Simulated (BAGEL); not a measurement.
# H2Se (SeH2): NEVPT2(8,6)/aug-cc-pVTZ (density fitting with cc-pvqz-jkfit)

What is the vertical singlet–triplet gap of H2Se (SeH2) at NEVPT2(8,6)/aug-cc-pVTZ (density fitting with cc-pvqz-jkfit)? 

The calculation is run with BAGEL 1.2.2.

2 further runs of the same task are left out: 2 set aside as unsound or not needed. Runs told in other sessions of the task aren't counted.

**1. The structure to begin with**

H2Se: 3 atoms, total charge 0, spin state singlet. As SMILES, `[H][Se][H]`. Geometry: a GFN2-xTB relaxation, a rough one for these elements and not checked as a minimum.

Bond lengths: Se1–H2 1.436 Å, Se1–H3 1.439 Å. Angles: H2–Se1–H3 91.3°.

**2. A single-point energy at NEVPT2(8,6)/aug-cc-pVTZ (density fitting with cc-pvqz-jkfit)**

Contents of calc.json:

```json
{ "bagel": [

{
  "title": "molecule",
  "basis": "aug-cc-pvtz.json",
  "df_basis": "cc-pvqz-jkfit",
  "angstrom": true,
  "geometry": [
    { "atom": "Se", "xyz": [    0.005610,   -0.007800,   -0.669670 ] },
    { "atom": "H", "xyz": [    1.025160,   -0.016960,    0.342160 ] },
    { "atom": "H", "xyz": [   -1.030770,    0.024760,    0.327510 ] }
  ]
},
{ "title": "hf" },
{ "title": "casscf", "nstate": 1, "nact": 6, "nclosed": 14, "maxiter": 200, "natocc": true },
{ "title": "nevpt2", "nstate": 1, "nact": 6, "nclosed": 14, "maxiter": 200, "natocc": true, "ncore": 9 },
{ "title": "print", "file": "orbitals.molden", "orbitals": true }

]}
```

The basis set aug-cc-pVTZ is read from a file made from the Basis Set Exchange's data (not shown).

Started as:

```console
$ BAGEL_NUM_THREADS=1 BAGEL calc.json > calc.out
```

Output:

```text
* using 1 threads per process

  ===============================================================
  ===============================================================

  *** Geometry ***

  { "atom" : "Se", "xyz" : [      0.010601,     -0.014740,     -1.265493 ] },
  { "atom" : "H", "xyz" : [      1.937272,     -0.032050,      0.646589 ] },
  { "atom" : "H", "xyz" : [     -1.947873,      0.046790,      0.618904 ] },

  Number of auxiliary basis functions:      320

  Since a DF basis is specified, we compute 2- and 3-index integrals:
    o Being stored without compression. Storage requirement is 0.028 GB

  Number of basis functions:      105
  Number of electrons      :       36

    * METHOD: MOLECULE                             0.14

  *** RHF ***

  === Nuclear Repulsion ===
    25.2895374008

      * DIIS with orbital gradients will be used.

  === RHF iteration (aug-cc-pvtz.json) ===
      0      -2401.01505591          0.00883735           0.04
      1      -2401.04452795          0.00306672           0.04
      2      -2401.04818058          0.00112668           0.04
      3      -2401.04883750          0.00024806           0.04
      4      -2401.04887144          0.00004474           0.04
      5      -2401.04887274          0.00000672           0.04
      6      -2401.04887277          0.00000206           0.04
      7      -2401.04887277          0.00000067           0.04
      8      -2401.04887277          0.00000013           0.04
      9      -2401.04887277          0.00000004           0.04
     10      -2401.04887277          0.00000002           0.04
     11      -2401.04887277          0.00000000           0.04
    * SCF iteration converged.

    * Permanent dipole moment:
           (    0.002094,    -0.003716,    -0.320032) a.u.

    * METHOD: HF                                   0.70

  ---------------------------
      CASSCF calculation
  ---------------------------

    * nstate   :      1
    * nclosed  :     14
    * nact     :      6
    * nvirt    :     85
  === CASSCF iteration (aug-cc-pvtz.json) ===

    * Using the second-order algorithm

      0  0     -2401.04890318     9.48e-06      0.03

      1  0     -2401.04955828     1.24e-04      0.18

      2  0     -2401.06432460     9.70e-04      0.31

      3  0     -2401.07972689     6.35e-04      0.34

      4  0     -2401.08293629     3.73e-04      0.33

      5  0     -2401.08345496     1.80e-04      0.34

      6  0     -2401.08355607     8.06e-05      0.35

      7  0     -2401.08357706     3.62e-05      0.33

      8  0     -2401.08358152     1.65e-05      0.35

      9  0     -2401.08358249     7.63e-06      0.36

     10  0     -2401.08358270     3.55e-06      0.36

     11  0     -2401.08358274     1.66e-06      0.34

     12  0     -2401.08358276     7.77e-07      0.33

     13  0     -2401.08358276     3.66e-07      0.33

     14  0     -2401.08358276     1.73e-07      0.33

     15  0     -2401.08358276     8.16e-08      0.34

     16  0     -2401.08358276     3.87e-08      0.34

     17  0     -2401.08358276     1.84e-08      0.30

     18  0     -2401.08358276     8.75e-09      0.28

    * Second-order optimization converged. *

     guess   0:   closed 1111..               open ......

  === FCI iteration ===

      0  0     -2401.04814588     1.42e-02      0.00
      1  0     -2401.08264201     2.82e-03      0.00
      2  0     -2401.08354762     4.95e-04      0.00
      3  0     -2401.08357975     1.45e-04      0.00
      4  0     -2401.08358267     2.54e-05      0.00
      5  0     -2401.08358275     5.33e-06      0.00
      6  0     -2401.08358276     9.69e-07      0.00
      7  0     -2401.08358276     1.49e-07      0.00
      8  0     -2401.08358276     2.91e-08      0.00
      9  0     -2401.08358276     5.65e-09      0.00
     10  0     -2401.08358276     8.54e-10      0.00
     11  0     -2401.08358276     1.62e-10      0.00
     12  0 *   -2401.08358276     3.11e-11      0.00

     * ci vector, state   0, <S^2> = -0.0000
       2222..     0.9857505416
       222.2.    -0.0773629208
       22.22.    -0.0593303525
       22baab    -0.0535116060
       22abba    -0.0535116060
       222..2    -0.0518444677
       22baba    -0.0509783377
       22abab    -0.0509783377
       22.2.2    -0.0505807936

    * METHOD: CASSCF                               5.95

    * freezing 9 orbitals

  === DF-NEVPT2 calculation ===

    * 3-index integral transformation done
    * assembly done

      NEVPT2 correlation energy:   -0.2005197191      0.16

          (+0)     -0.0417451627
          (+0)'    -0.0049988806
          (+1)     -0.0018944806
          (+1)'    -0.0001462780
          (+2)     -0.0000670627
          (-1)     -0.0233820210
          (-1)'    -0.0412883945
          (-2)     -0.0869974389

      NEVPT2 total energy:       -2401.2841024773

    * METHOD: NEVPT2                               0.46

    * METHOD: PRINT                                0.02

  ===============================================================
```

Run time: 7.5 s. Hardware: 1 thread of Arm Neoverse V2, shared host; peak memory 0.12 GiB.

**3. The triplet**

Contents of input.json:

```json
{ "bagel": [

{
  "title": "molecule",
  "basis": "aug-cc-pvtz.json",
  "df_basis": "cc-pvqz-jkfit",
  "angstrom": "true",
  "geometry": [
    { "atom": "Se", "xyz": [       0.005610,      -0.007800,      -0.669670 ] },
    { "atom": "H", "xyz": [       1.025160,      -0.016960,       0.342160 ] },
    { "atom": "H", "xyz": [      -1.030770,       0.024760,       0.327510 ] }
  ]
},

{
  "title": "hf"
},

{
  "title": "casscf",
  "nstate": 1,
  "nact": 6,
  "nclosed": 14,
  "nspin": 2,
  "maxiter": 200,
  "natocc": "true"
},

{
  "title": "nevpt2",
  "nstate": 1,
  "nact": 6,
  "nclosed": 14,
  "nspin": 2,
  "maxiter": 200,
  "natocc": "true",
  "ncore": 9
},

{
  "title": "print",
  "file": "orbitals.molden",
  "orbitals": "true"
}

]}
```

The basis set aug-cc-pVTZ is read from a file made from the Basis Set Exchange's data (not shown).

Started as:

```console
$ BAGEL_NUM_THREADS=1 BAGEL input.json > input.out
```

Output:

```text
* using 1 threads per process

  ===============================================================
  ===============================================================

  *** Geometry ***

  { "atom" : "Se", "xyz" : [      0.010601,     -0.014740,     -1.265493 ] },
  { "atom" : "H", "xyz" : [      1.937272,     -0.032050,      0.646589 ] },
  { "atom" : "H", "xyz" : [     -1.947873,      0.046790,      0.618904 ] },

  Number of auxiliary basis functions:      320

  Since a DF basis is specified, we compute 2- and 3-index integrals:
    o Being stored without compression. Storage requirement is 0.028 GB

  Number of basis functions:      105
  Number of electrons      :       36

    * METHOD: MOLECULE                             0.16

  *** RHF ***

  === Nuclear Repulsion ===
    25.2895374008

      * DIIS with orbital gradients will be used.

  === RHF iteration (aug-cc-pvtz.json) ===
      0      -2401.01505591          0.00883735           0.04
      1      -2401.04452795          0.00306672           0.04
      2      -2401.04818058          0.00112668           0.05
      3      -2401.04883750          0.00024806           0.04
      4      -2401.04887144          0.00004474           0.04
      5      -2401.04887274          0.00000672           0.04
      6      -2401.04887277          0.00000206           0.04
      7      -2401.04887277          0.00000067           0.04
      8      -2401.04887277          0.00000013           0.04
      9      -2401.04887277          0.00000004           0.04
     10      -2401.04887277          0.00000002           0.05
     11      -2401.04887277          0.00000000           0.05
    * SCF iteration converged.

    * Permanent dipole moment:
           (    0.002094,    -0.003716,    -0.320032) a.u.

    * METHOD: HF                                   0.74

  ---------------------------
      CASSCF calculation
  ---------------------------

    * nstate   :      1
    * nclosed  :     14
    * nact     :      6
    * nvirt    :     85
  === CASSCF iteration (aug-cc-pvtz.json) ===

    * Using the second-order algorithm

      0  0     -2400.80007936     1.25e-02      0.03

      1  0     -2400.86085897     1.32e-03      0.41

      2  0     -2400.86146132     7.65e-05      0.44

      3  0     -2400.86329291     8.75e-04      0.44

      4  0     -2400.87266503     1.79e-03      0.37

      5  0     -2400.88010466     5.69e-04      0.37

      6  0     -2400.88463911     5.17e-04      0.42

      7  0     -2400.88670610     4.68e-04      0.42

      8  0     -2400.88755938     4.04e-04      0.42

      9  0     -2400.88798014     3.18e-04      0.44

     10  0     -2400.88820633     2.41e-04      0.46

     11  0     -2400.88832960     1.80e-04      0.44

     12  0     -2400.88839632     1.34e-04      0.45

     13  0     -2400.88843220     9.99e-05      0.44

     14  0     -2400.88845142     7.48e-05      0.46

     15  0     -2400.88846173     5.65e-05      0.47

     16  0     -2400.88846728     4.30e-05      0.45

     17  0     -2400.88847029     3.32e-05      0.44

     18  0     -2400.88847196     2.60e-05      0.46

     19  0     -2400.88847290     2.07e-05      0.44

     20  0     -2400.88847346     1.68e-05      0.45

     21  0     -2400.88847380     1.39e-05      0.47

     22  0     -2400.88847403     1.17e-05      0.47

     23  0     -2400.88847420     1.01e-05      0.46

     24  0     -2400.88847432     8.87e-06      0.46

     25  0     -2400.88847442     7.91e-06      0.45

     26  0     -2400.88847451     7.15e-06      0.47

     27  0     -2400.88847458     6.53e-06      0.48

     28  0     -2400.88847465     6.03e-06      0.45

     29  0     -2400.88847470     5.60e-06      0.55

     30  0     -2400.88847476     5.23e-06      0.51

     31  0     -2400.88847480     4.91e-06      0.48

     32  0     -2400.88847484     4.62e-06      0.47

     33  0     -2400.88847488     4.37e-06      0.47

     34  0     -2400.88847492     4.13e-06      0.50

     35  0     -2400.88847495     3.91e-06      0.49

     36  0     -2400.88847498     3.71e-06      0.49

     37  0     -2400.88847500     3.52e-06      0.48

     38  0     -2400.88847503     3.35e-06      0.47

     39  0     -2400.88847505     3.18e-06      0.47

     40  0     -2400.88847507     3.03e-06      0.46

     41  0     -2400.88847508     2.88e-06      0.48

     42  0     -2400.88847510     2.74e-06      0.46

     43  0     -2400.88847511     2.60e-06      0.46

     44  0     -2400.88847513     2.48e-06      0.47

     45  0     -2400.88847514     2.36e-06      0.49

     46  0     -2400.88847515     2.24e-06      0.52

     47  0     -2400.88847516     2.14e-06      0.46

     48  0     -2400.88847517     2.03e-06      0.47

     49  0     -2400.88847518     1.93e-06      0.47

     50  0     -2400.88847518     1.84e-06      0.47

     51  0     -2400.88847519     1.75e-06      0.47

     52  0     -2400.88847520     1.67e-06      0.48

     53  0     -2400.88847520     1.59e-06      0.48

     54  0     -2400.88847521     1.51e-06      0.47

     55  0     -2400.88847521     1.44e-06      0.47

     56  0     -2400.88847521     1.37e-06      0.47

     57  0     -2400.88847522     1.30e-06      0.46

     58  0     -2400.88847522     1.24e-06      0.46

     59  0     -2400.88847522     1.18e-06      0.48

     60  0     -2400.88847523     1.12e-06      0.45

     61  0     -2400.88847523     1.07e-06      0.46

     62  0     -2400.88847523     1.01e-06      0.46

     63  0     -2400.88847523     9.64e-07      0.45

     64  0     -2400.88847524     9.17e-07      0.46

     65  0     -2400.88847524     8.73e-07      0.47

     66  0     -2400.88847524     8.30e-07      0.46

     67  0     -2400.88847524     7.90e-07      0.48

     68  0     -2400.88847524     7.51e-07      0.50

     69  0     -2400.88847524     7.15e-07      0.50

     70  0     -2400.88847524     6.80e-07      0.49

     71  0     -2400.88847524     6.47e-07      0.47

     72  0     -2400.88847524     6.15e-07      0.48

     73  0     -2400.88847525     5.85e-07      0.45

     74  0     -2400.88847525     5.57e-07      0.47

     75  0     -2400.88847525     5.30e-07      0.47

     76  0     -2400.88847525     5.04e-07      0.50

     77  0     -2400.88847525     4.79e-07      0.50

     78  0     -2400.88847525     4.56e-07      0.48

     79  0     -2400.88847525     4.34e-07      0.50

     80  0     -2400.88847525     4.12e-07      0.50

     81  0     -2400.88847525     3.92e-07      0.48

     82  0     -2400.88847525     3.73e-07      0.46

     83  0     -2400.88847525     3.55e-07      0.47

     84  0     -2400.88847525     3.38e-07      0.44

     85  0     -2400.88847525     3.21e-07      0.45

     86  0     -2400.88847525     3.05e-07      0.45

     87  0     -2400.88847525     2.90e-07      0.47

     88  0     -2400.88847525     2.76e-07      0.44

     89  0     -2400.88847525     2.63e-07      0.46

     90  0     -2400.88847525     2.50e-07      0.48

     91  0     -2400.88847525     2.38e-07      0.46

     92  0     -2400.88847525     2.26e-07      0.45

     93  0     -2400.88847525     2.15e-07      0.46

     94  0     -2400.88847525     2.05e-07      0.44

     95  0     -2400.88847525     1.95e-07      0.42

     96  0     -2400.88847525     1.85e-07      0.46

     97  0     -2400.88847525     1.76e-07      0.44

     98  0     -2400.88847525     1.67e-07      0.45

     99  0     -2400.88847525     1.59e-07      0.45

    100  0     -2400.88847525     1.51e-07      0.45

    101  0     -2400.88847525     1.44e-07      0.43

    102  0     -2400.88847525     1.37e-07      0.41

    103  0     -2400.88847525     1.30e-07      0.42

    104  0     -2400.88847525     1.24e-07      0.42

    105  0     -2400.88847525     1.18e-07      0.43

    106  0     -2400.88847525     1.12e-07      0.45

    107  0     -2400.88847525     1.07e-07      0.43

    108  0     -2400.88847525     1.01e-07      0.42

    109  0     -2400.88847525     9.64e-08      0.42

    110  0     -2400.88847525     9.17e-08      0.43

    111  0     -2400.88847525     8.72e-08      0.46

    112  0     -2400.88847525     8.29e-08      0.43

    113  0     -2400.88847525     7.88e-08      0.44

    114  0     -2400.88847525     7.50e-08      0.42

    115  0     -2400.88847525     7.13e-08      0.43

    116  0     -2400.88847525     6.78e-08      0.43

    117  0     -2400.88847525     6.45e-08      0.42

    118  0     -2400.88847525     6.13e-08      0.42

    119  0     -2400.88847525     5.83e-08      0.45

    120  0     -2400.88847525     5.55e-08      0.42

    121  0     -2400.88847525     5.28e-08      0.43

    122  0     -2400.88847525     5.02e-08      0.40

    123  0     -2400.88847525     4.77e-08      0.40

    124  0     -2400.88847525     4.54e-08      0.40

    125  0     -2400.88847525     4.32e-08      0.40

    126  0     -2400.88847525     4.11e-08      0.40

    127  0     -2400.88847525     3.90e-08      0.39

    128  0     -2400.88847525     3.71e-08      0.41

    129  0     -2400.88847525     3.53e-08      0.41

    130  0     -2400.88847525     3.36e-08      0.42

    131  0     -2400.88847525     3.19e-08      0.39

    132  0     -2400.88847525     3.04e-08      0.41

    133  0     -2400.88847525     2.89e-08      0.42

    134  0     -2400.88847525     2.75e-08      0.39

    135  0     -2400.88847525     2.61e-08      0.40

    136  0     -2400.88847525     2.48e-08      0.40

    137  0     -2400.88847525     2.36e-08      0.41

    138  0     -2400.88847525     2.25e-08      0.38

    139  0     -2400.88847525     2.14e-08      0.37

    140  0     -2400.88847525     2.03e-08      0.37

    141  0     -2400.88847525     1.93e-08      0.38

    142  0     -2400.88847525     1.84e-08      0.39

    143  0     -2400.88847525     1.75e-08      0.38

    144  0     -2400.88847525     1.66e-08      0.38

    145  0     -2400.88847525     1.58e-08      0.38

    146  0     -2400.88847525     1.50e-08      0.40

    147  0     -2400.88847525     1.43e-08      0.39

    148  0     -2400.88847525     1.36e-08      0.39

    149  0     -2400.88847525     1.29e-08      0.39

    150  0     -2400.88847525     1.23e-08      0.42

    151  0     -2400.88847525     1.17e-08      0.39

    152  0     -2400.88847525     1.11e-08      0.39

    153  0     -2400.88847525     1.06e-08      0.37

    154  0     -2400.88847525     1.01e-08      0.36

    155  0     -2400.88847525     9.56e-09      0.35

    * Second-order optimization converged. *

     guess   0:   closed 111...               open ...11.

  === FCI iteration ===

      0  0     -2400.86839337     1.37e-02      0.00
      1  0     -2400.88785302     2.40e-03      0.00
      2  0     -2400.88845410     4.53e-04      0.00
      3  0     -2400.88847416     9.61e-05      0.00
      4  0     -2400.88847520     2.17e-05      0.00
      5  0     -2400.88847525     3.24e-06      0.00
      6  0     -2400.88847525     6.25e-07      0.00
      7  0     -2400.88847525     1.69e-07      0.00
      8  0     -2400.88847525     5.56e-08      0.00
      9  0     -2400.88847525     1.03e-08      0.00
     10  0     -2400.88847525     1.80e-09      0.00
     11  0     -2400.88847525     4.49e-10      0.00
     12  0 *   -2400.88847525     7.94e-11      0.00

     * ci vector, state   0, <S^2> = 2.0000
       222aa.     0.9901966551
       22.aa2    -0.0570149340
       22a.a2    -0.0507275981

    * METHOD: CASSCF                              68.80

    * freezing 9 orbitals

  === DF-NEVPT2 calculation ===

    * 3-index integral transformation done
    * assembly done

      NEVPT2 correlation energy:   -0.2051888537      0.16

          (+0)     -0.0414400006
          (+0)'    -0.0044353925
          (+1)     -0.0016260499
          (+1)'    -0.0001326449
          (+2)     -0.0000404024
          (-1)     -0.0230626151
          (-1)'    -0.0480766698
          (-2)     -0.0863750786

      NEVPT2 total energy:       -2401.0936641059

    * METHOD: NEVPT2                               0.49

    * METHOD: PRINT                                0.02

  ===============================================================
```

It took 71 s on 1 thread of Arm Neoverse V2, shared host; peak memory 0.14 GiB.

**4. Summary of results**

Level: NEVPT2(8,6)/aug-cc-pVTZ (density fitting with cc-pvqz-jkfit), 9 core orbitals frozen.

| quantity | value |
| --- | --- |
| singlet: total energy | -2401.28410 Eh |
| triplet: total energy | -2401.09366 Eh |
| vertical energy of the triplet above the singlet | 5.182 eV |

**Reading.** At this shape the triplet lies 5.18 eV (500 kJ/mol) above the singlet.
